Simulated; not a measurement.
# K3C4: from a guess to a relaxed structure, part 4 of 4

The task: take a trial cell of K3C4 to zero force and stress.

DFT PBE, scalar-relativistic, plane waves, PAW.

## (7) Changing settings: mp_grid.grid [5, 5, 6], chi_scale 0.1

input.yaml

```yaml
crystal:
  lattice:
    - [8.2825242943, 0.0, 0.0]
    - [-4.1412621471, 7.1728764463, 0.0]
    - [0.0, 0.0, 4.5601733408]
  atoms:
    - { symbol: K, position: [0.5, 0.0, 0.0] }
    - { symbol: K, position: [0.0, 0.5, 0.0] }
    - { symbol: K, position: [0.5, 0.5, 0.0] }
    - { symbol: C, position: [0.3333333333, 0.6666666667, 0.6386670226] }
    - { symbol: C, position: [0.3333333333, 0.6666666667, 0.3613329774] }
    - { symbol: C, position: [0.6666666667, 0.3333333333, 0.3613329774] }
    - { symbol: C, position: [0.6666666667, 0.3333333333, 0.6386670226] }
basis:
  ecutwfc: 420
kpoints:
  mp_grid: { grid: [5, 5, 6] }
hamiltonian:
  xc: pbe
scf:
  occupations: { method: gaussian, width: 0.1 }
  initial_density: { chi_scale: 0.1 }
output:
  forces: true
  eigenvalues: true
  stress: true
relax:
  adjacent_minimum: "off"
  f_tol: 0.01
  max_steps: 80
  cell: { stress_tol: 0.05 }
```

Started as:

```console
$ dft run input.yaml --threads 1 --pin off --max-ram 2560MiB --backend cpu --events-out ev --progress --plain --runs-dir out
```

The log of the run:

```text
Warning: RAYON_NUM_THREADS=1 ignored (pool sized by the plan → 1); use --threads N
The last accepted step is kept in <dir> (removed where the run ends without a failure and the disk answers)
Engine: dft, x86_64-unknown-linux-gnu
Pseudopotentials: kind: paw
Pseudopotential: K, paw, valence charge 9, recommended cutoff 420 eV (normal), K.paw
Pseudopotential: C, paw, valence charge 4, recommended cutoff 420 eV (normal), C.paw
Functional definition: PBE
  parameter kappa = 0.804
  parameter beta = 0.06672455060314922
  exchange = pbe_x(kappa = kappa, mu = beta*pi^2/3)
  correlation = pbe_c(beta = beta)
Crystal: 7 atoms, lattice volume = 270.918 Å³
Basis set: ecut = 420 eV, 5337 PW (Γ), exchange–correlation on 120×120×64 points (8 copies of the dense FFT grid, shifted against one another)
Bands: 29, of which v1, the nominal top of the filled ones, is band 22 counted from 1 (21 counted from 0)
Symmetry: 24 space group operations
Space group: P6/mmm (ITA 191), of the structure as read, at distance tolerance 6.5e-5 Å
k-points: 20 of 150
Non-local potential: K, projectors of the file, l = 0: 3, l = 1: 2, l = 2: 2
Non-local potential: C, projectors of the file, l = 0: 2, l = 1: 2, l = 2: 1
PAW form: soft (Blöchl's): semilocal exchange-correlation on the pseudo side does not see the compensation charge
PAW one-centre angular grid: K, 110 points (default); XC on 64 Gauss nodes
PAW one-centre angular grid: C, 110 points (default); XC on 64 Gauss nodes
Initial density: superposition of atomic densities (chi_scale 0.1, normalization cell, long waves kept (reshape's long-wave potential 0.07 eV rms))
Initial wavefunctions: pseudopotential atomic-orbital guess
Functional: x = pbe(κ = 0.804, μ = 0.2195149727645171), c = pbe(β = 0.06672455060314922)
SCF iter   1: F=—  HF=-5614.199788 eV  |F-HF|=—  |Δ(HF+E_count)|=         —  Δρ=4.11e-2  dr2=6.58e0  ethr=3.10e-3  ⟨swp⟩=6.9  Hψ=2827  notcnv=0
preconditioner: auto → LDOS  [metal: Δε(μ)=0.010 eV  Ē_g=13.426 eV  σ=0.100 eV  W_gap=0.06  n_scr=32 (ndim 8)  ℏωp=13.7 eV  f_vac=0.211  D(μ)=5.83/eV (n_scr^D=32)  β→1.0]
SCF iter   2: F=—  HF=-5611.777877 eV  |F-HF|=—  |Δ(HF+E_count)|=    2.42e0  Δρ=3.13e-2  dr2=1.04e0  ethr=3.10e-3  ⟨swp⟩=3.5  Hψ=1401  notcnv=0  defer=32
SCF iter   3: F=—  HF=-5611.725843 eV  |F-HF|=—  |Δ(HF+E_count)|=   5.20e-2  Δρ=2.09e-2  dr2=5.12e-1  ethr=2.43e-3  ⟨swp⟩=2.0  Hψ=1096  notcnv=0  defer=32
SCF iter   4: F=—  HF=-5611.669532 eV  |F-HF|=—  |Δ(HF+E_count)|=   5.63e-2  Δρ=1.50e-2  dr2=1.85e-1  ethr=1.19e-3  ⟨swp⟩=2.9  Hψ=1046  notcnv=0  defer=32
SCF iter   5: F=—  HF=-5611.756504 eV  |F-HF|=—  |Δ(HF+E_count)|=   8.70e-2  Δρ=6.96e-3  dr2=3.58e-2  ethr=4.30e-4  ⟨swp⟩=2.0  Hψ=787  notcnv=0  defer=32
SCF iter   6: F=—  HF=-5611.825706 eV  |F-HF|=—  |Δ(HF+E_count)|=   6.92e-2  Δρ=2.02e-3  dr2=4.87e-3  ethr=8.33e-5  ⟨swp⟩=2.1  Hψ=920  notcnv=0  defer=31
SCF iter   7: F=—  HF=-5611.834280 eV  |F-HF|=—  |Δ(HF+E_count)|=   8.57e-3  Δρ=4.45e-4  dr2=2.70e-4  ethr=1.13e-5  ⟨swp⟩=2.0  Hψ=919  notcnv=0  defer=31
SCF iter   8: F=—  HF=-5611.834637 eV  |F-HF|=—  |Δ(HF+E_count)|=   3.57e-4  Δρ=1.78e-4  dr2=1.53e-5  ethr=6.28e-7  ⟨swp⟩=2.0  Hψ=727  notcnv=0  defer=31
SCF iter   9: F=—  HF=-5611.835032 eV  |F-HF|=—  |Δ(HF+E_count)|=   3.96e-4  Δρ=3.93e-5  dr2=9.27e-7  ethr=3.56e-8  ⟨swp⟩=2.5  Hψ=976  notcnv=0  defer=31
SCF iter  10: F=-5611.835042 eV  HF=-5611.835041 eV  |F-HF|=1.54e-7  |Δ(HF+E_count)|=   9.00e-6  Δρ=6.89e-6  dr2=4.33e-8  ethr=2.33e-10  ⟨swp⟩=10.4  Hψ=3359  notcnv=0
SCF 1 converged in 10 iterations: F = -5611.835042 eV  dr2 = 4.33e-8
relax step   1: F+E_penalty+E_count = -5611.83504163 eV  Δ(F+E_penalty+E_count) = +0.000e0 eV  max|allowed force component| = 9.553e-2 eV/Å  Δτ_max = 0.0000 Å  P = +0.112 GPa  Ω = 270.918 Å³  (10 SCF iters, dr2 threshold 1.00e-7 eV, accepted)
Crystal: 7 atoms, lattice volume = 274.017 Å³
Basis set: ecut = 420 eV, 5343 PW (Γ), exchange–correlation on 120×120×64 points (8 copies of the dense FFT grid, shifted against one another)
Initial density: handed on by an earlier stage of this run
Initial wavefunctions: those handed on with the density
iter 1 solved again at ethr=2.38e-6 eV; its pass at ethr=3.10e-3 eV (dr2=1.02e-3 eV) is discarded
SCF iter   1: F=—  HF=-5611.835468 eV  |F-HF|=—  |Δ(HF+E_count)|=         —  Δρ=4.16e-4  dr2=8.27e-4  ethr=2.38e-6  ⟨swp⟩=2.4  Hψ=2863  notcnv=0
preconditioner: auto → LDOS  [metal: Δε(μ)=0.127 eV  Ē_g=12.472 eV  σ=0.100 eV  W_gap=0.48  n_scr=32 (ndim 8)  ℏωp=13.6 eV  f_vac=0.405  D(μ)=5.83/eV (n_scr^D=32)  β→1.0]
SCF iter   2: F=—  HF=-5611.835333 eV  |F-HF|=—  |Δ(HF+E_count)|=   1.36e-4  Δρ=1.97e-4  dr2=5.79e-5  ethr=1.92e-6  ⟨swp⟩=2.5  Hψ=943  notcnv=0
SCF iter   3: F=—  HF=-5611.835500 eV  |F-HF|=—  |Δ(HF+E_count)|=   1.67e-4  Δρ=9.22e-5  dr2=2.07e-5  ethr=1.35e-7  ⟨swp⟩=2.0  Hψ=998  notcnv=0
SCF iter   4: F=—  HF=-5611.835493 eV  |F-HF|=—  |Δ(HF+E_count)|=   7.43e-6  Δρ=6.03e-5  dr2=4.44e-6  ethr=4.81e-8  ⟨swp⟩=2.0  Hψ=929  notcnv=0
SCF iter   5: F=—  HF=-5611.835494 eV  |F-HF|=—  |Δ(HF+E_count)|=   1.01e-6  Δρ=4.20e-5  dr2=1.33e-6  ethr=1.03e-8  ⟨swp⟩=2.9  Hψ=891  notcnv=0
SCF iter   6: F=-5611.835499 eV  HF=-5611.835496 eV  |F-HF|=2.39e-6  |Δ(HF+E_count)|=   2.86e-6  Δρ=2.53e-5  dr2=5.38e-7  ethr=1.33e-9  ⟨swp⟩=6.9  Hψ=2349  notcnv=0
SCF 2 converged in 6 iterations: F = -5611.835499 eV  dr2 = 5.38e-7
relax step   2: F+E_penalty+E_count = -5611.83549887 eV  Δ(F+E_penalty+E_count) = -4.572e-4 eV  max|allowed force component| = 3.899e-3 eV/Å  Δτ_max = 0.0044 Å  P = +0.004 GPa  Ω = 274.017 Å³  energy of the carried Pulay correction = -1.405e-3 eV  (6 SCF iters, dr2 threshold 5.70e-7 eV, accepted)
Initial wavefunctions: pseudopotential atomic-orbital guess (no wavefunctions were taken with the density)
iter 1 solved again at ethr=5.32e-8 eV; its pass at ethr=3.10e-3 eV (dr2=2.29e-5 eV) is discarded
SCF iter   1: F=—  HF=-5611.837121 eV  |F-HF|=—  |Δ(HF+E_count)|=         —  Δρ=3.91e-5  dr2=7.86e-7  ethr=5.32e-8  ⟨swp⟩=4.2  Hψ=4469  notcnv=0
preconditioner: auto → LDOS  [metal: Δε(μ)=0.127 eV  Ē_g=12.479 eV  σ=0.100 eV  W_gap=0.48  n_scr=32 (ndim 8)  ℏωp=13.6 eV  f_vac=0.402  D(μ)=5.83/eV (n_scr^D=32)  β→1.0]
SCF iter   2: F=—  HF=-5611.837004 eV  |F-HF|=—  |Δ(HF+E_count)|=   1.17e-4  Δρ=2.10e-5  dr2=3.83e-7  ethr=1.83e-9  ⟨swp⟩=2.0  Hψ=771  notcnv=0
SCF iter   3: F=—  HF=-5611.837005 eV  |F-HF|=—  |Δ(HF+E_count)|=   8.55e-7  Δρ=1.64e-5  dr2=2.03e-7  ethr=8.90e-10  ⟨swp⟩=1.9  Hψ=628  notcnv=0
SCF iter   4: F=—  HF=-5611.837006 eV  |F-HF|=—  |Δ(HF+E_count)|=   1.04e-6  Δρ=6.01e-6  dr2=4.61e-8  ethr=4.72e-10  ⟨swp⟩=2.3  Hψ=801  notcnv=0
SCF iter   5: F=—  HF=-5611.837006 eV  |F-HF|=—  |Δ(HF+E_count)|=   1.75e-7  Δρ=1.03e-6  dr2=2.83e-9  ethr=1.07e-10  ⟨swp⟩=2.5  Hψ=1010  notcnv=0
SCF iter   6: F=—  HF=-5611.837006 eV  |F-HF|=—  |Δ(HF+E_count)|=  2.86e-10  Δρ=4.07e-7  dr2=3.20e-10  ethr=6.57e-12  ⟨swp⟩=2.9  Hψ=1010  notcnv=0
SCF iter   7: F=-5611.837006 eV  HF=-5611.837006 eV  |F-HF|=7.28e-12  |Δ(HF+E_count)|=  2.42e-10  Δρ=9.33e-8  dr2=2.42e-11  ethr=1.00e-12  ⟨swp⟩=6.1  Hψ=2163  notcnv=0
SCF 3 converged in 7 iterations: F = -5611.837006 eV  dr2 = 2.42e-11
relax step   3: F+E_penalty+E_count = -5611.83700637 eV  Δ(F+E_penalty+E_count) = -1.507e-3 eV  max|allowed force component| = 1.713e-3 eV/Å  Δτ_max = 0.0000 Å  P = +0.011 GPa  Ω = 274.017 Å³  stress off target by 1.56e-2 GPa  SCF on the basis re-selected at this cell (its energy is not comparable with the rows above)  (7 SCF iters)
basis re-selected at this cell: Δ(F+E_penalty+E_count) = -1.507e-3 eV, ΔP = +0.007 GPa vs the last step (what re-selecting the basis moved, of the pressure what is left beyond the Pulay correction that the steps carried, after the strain that the cell walked since its last selection, with what the two solves' SCF thresholds leave and, on support functions, any second-order correction that the steps lacked; it is no measure of the basis error at this ecutwfc). This SCF's stress stands 1.56e-2 GPa from its target on what of the cell is left free (relax.cell.stress_tol is 5.00e-2 GPa) and its largest allowed force component is 1.71e-3 eV/Å (relax.f_tol is 1.00e-2 eV/Å): within both
SCF converged after 7 iterations
Free energy (F): -5611.837006 eV
Harris-Foulkes:  -5611.837006 eV  (|F-HF|=7.28e-12)
Internal energy: -5611.807874 eV  (E = F + TS)
E sigma→0 (E₀):  -5611.822440 eV
Entropy (-TS):   -0.029133 eV (-4.162 meV/atom)
Fermi energy:    -0.148915 eV
--- Per-component energies (eV) ---
  E_band       = -480.324299
  E_kinetic    = 1099.551287
  E_local      = -3720.009505  (includes V_loc(G=0)·N_el)
  E_nonlocal   = 151.253603
  E_hartree    = 1411.519047
  E_xc         = -591.831520
  E_vxc        = -724.278725  (∫ρ·V_xc dr)
  E_paw        = -2739.864470  (= ΣΔE_a)
  E_vpaw       = -109.879128  (= ΣTr[D̂ρ^β])
  E_aug_tail   = 0.000013  (compensation charges beyond the density's cutoff)
  E_ewald      = -1222.426330
  E_smearing   = -0.029133  (= −TS)
  E_closure    = 0.000000  (closes the sum)
  Σ components = -5611.837006   (vs F -5611.837006, Δ=0.00e0)
--- Forces (eV/Å), atoms counted from 1 ---
  atom   1  K      0.00000000     0.00000000     0.00000000
  atom   2  K      0.00000000     0.00000000     0.00000000
  atom   3  K      0.00000000     0.00000000     0.00000000
  atom   4  C     -0.00000000    -0.00000000     0.00171347
  atom   5  C     -0.00000000    -0.00000000    -0.00171347
  atom   6  C      0.00000000     0.00000000    -0.00171347
  atom   7  C      0.00000000     0.00000000     0.00171347
  max |Σ_I F_I| component: 3.98e-19 eV/Å
--- Stress (GPa, compression-positive) ---
        0.015568      -0.000000      -0.000000
       -0.000000       0.015568      -0.000000
       -0.000000      -0.000000       0.002618
  P = ⅓ Tr σ = 0.0113 GPa (0.113 kbar)
--- Band table (eV; the first three rows and the last of 20) ---
  k-point 0: bands = ["-29.3637", "-29.3524", "-29.3524", "-13.0996", "-13.0400", "-13.0400", "-12.9749", "-12.8409", "-12.8053", "-12.8053", "-12.7070", "-12.7070", "-12.0158", "-11.7231", "-2.8116", "-2.5534", "-1.6495", "-1.4869", "-1.4869", "-1.0500", "-1.0500", "-0.9305", "2.3845", "4.6351", "4.6351", "5.0229", "5.0229", "5.4312", "5.4312"]
  k-point 1: bands = ["-29.3632", "-29.3520", "-29.3520", "-13.0577", "-13.0386", "-13.0386", "-12.9740", "-12.9015", "-12.8176", "-12.8176", "-12.7048", "-12.7048", "-11.9430", "-11.7756", "-3.1080", "-2.9727", "-1.3953", "-1.3953", "-1.0762", "-1.0762", "-0.9829", "-0.6730", "2.5800", "4.6223", "4.6223", "4.8815", "4.8815", "5.1778", "5.1778"]
  k-point 2: bands = ["-29.3622", "-29.3511", "-29.3511", "-13.0357", "-13.0357", "-13.0019", "-12.9723", "-12.9619", "-12.8421", "-12.8421", "-12.7006", "-12.7006", "-11.8928", "-11.8172", "-3.6868", "-3.2170", "-1.1971", "-1.1971", "-1.1280", "-1.1280", "-0.2292", "-0.1531", "3.1219", "4.1336", "4.1336", "4.6940", "4.6940", "5.2238", "5.3849"]
  k-point 19: bands = ["-29.3573", "-29.3550", "-29.3506", "-13.0303", "-13.0079", "-12.9964", "-12.9776", "-12.9389", "-12.8544", "-12.8246", "-12.7842", "-12.7032", "-11.8722", "-11.8317", "-3.6725", "-3.5525", "-1.1592", "-1.1309", "-1.1175", "-1.0911", "0.0681", "0.1159", "3.5494", "3.9643", "4.1130", "4.5694", "4.7265", "5.4381", "5.4515"]
--- Relaxed structure (2 steps of the walk, 2 accepted, 1 SCFs on fresh bases) ---
  F+E_penalty+E_count = -5611.83700637 eV   max|allowed force component| = 1.713e-3 eV/Å   (the final SCF, on the basis selected at the relaxed cell)
  cell:  # Å, volume = 274.0170 Å³
    - [8.304154358415945, -2.8942861582637708e-11, 0.0]
    - [-4.152077179182908, 7.191608631349946, 0.0]
    - [0.0, 0.0, 4.588345602505953]
  atoms:
    - { symbol: K, position: [0.49999999999999994, -4.0389678347315804e-28, 0.0] }
    - { symbol: K, position: [-2.7755575615628914e-17, 0.49999999999999983, 0.0] }
    - { symbol: K, position: [0.49999999999999994, 0.4999999999999999, 0.0] }
    - { symbol: C, position: [0.3333333333333333, 0.6666666666666664, 0.6377121023697822] }
    - { symbol: C, position: [0.3333333333333333, 0.6666666666666664, 0.3622878976302174] }
    - { symbol: C, position: [0.6666666666666667, 0.33333333333333326, 0.3622878976302174] }
    - { symbol: C, position: [0.6666666666666667, 0.33333333333333326, 0.6377121023697822] }
```

Wall time 21 s (1 thread of Intel Xeon Platinum 8488C (Sapphire Rapids), shared host); peak memory 0.54 GiB.

| run | ending | energy change | pressure (GPa) | gap (eV) | force (eV/Å) | cycles | time |
| --- | --- | --- | --- | --- | --- | --- | --- |
| step 6 | converged | 0 | 0.0 | 0.00 | 0.00 | - | 33 s |
| variant | converged | +2.0 meV/atom | 0.0 | 0.00 | 0.00 | - | 21 s |

Changing the k-point mesh and start moves the energy by +2.0 meV/atom, and the final volume goes from 273.63 to 274.02 Å³. Sampling errors of the energy have no fixed sign. Of the settings changed, the mesh is the one that moves energies this far. Cost: 21 s against 33 s.

## (8) What came out

The summary covers parts 1 to 4. Changes of volume or cell count from the first structure of part 1.

| quantity | value |
| --- | --- |
| symmetry at the end (tolerance 0.05 Å) | space group P6/mmm (No. 191) |
| conventional cell | a = 8.302 Å, b = 8.302 Å, c = 4.584 Å, α = 90.00°, β = 90.00°, γ = 120.00° |
| volume | 39.09 Å³/atom |
| energy over the elements | +0.76 eV/atom |
| gap on the mesh | none (metal) |

**Reading.** The space group P6/mmm (No. 191) is kept, and the volume per atom grows by 94.3 % from the first guess. With a positive formation energy it can't be a ground state. No finished test with a distortion of lower symmetry is shown, so the end may be a saddle point. Other magnetic orders were not searched.
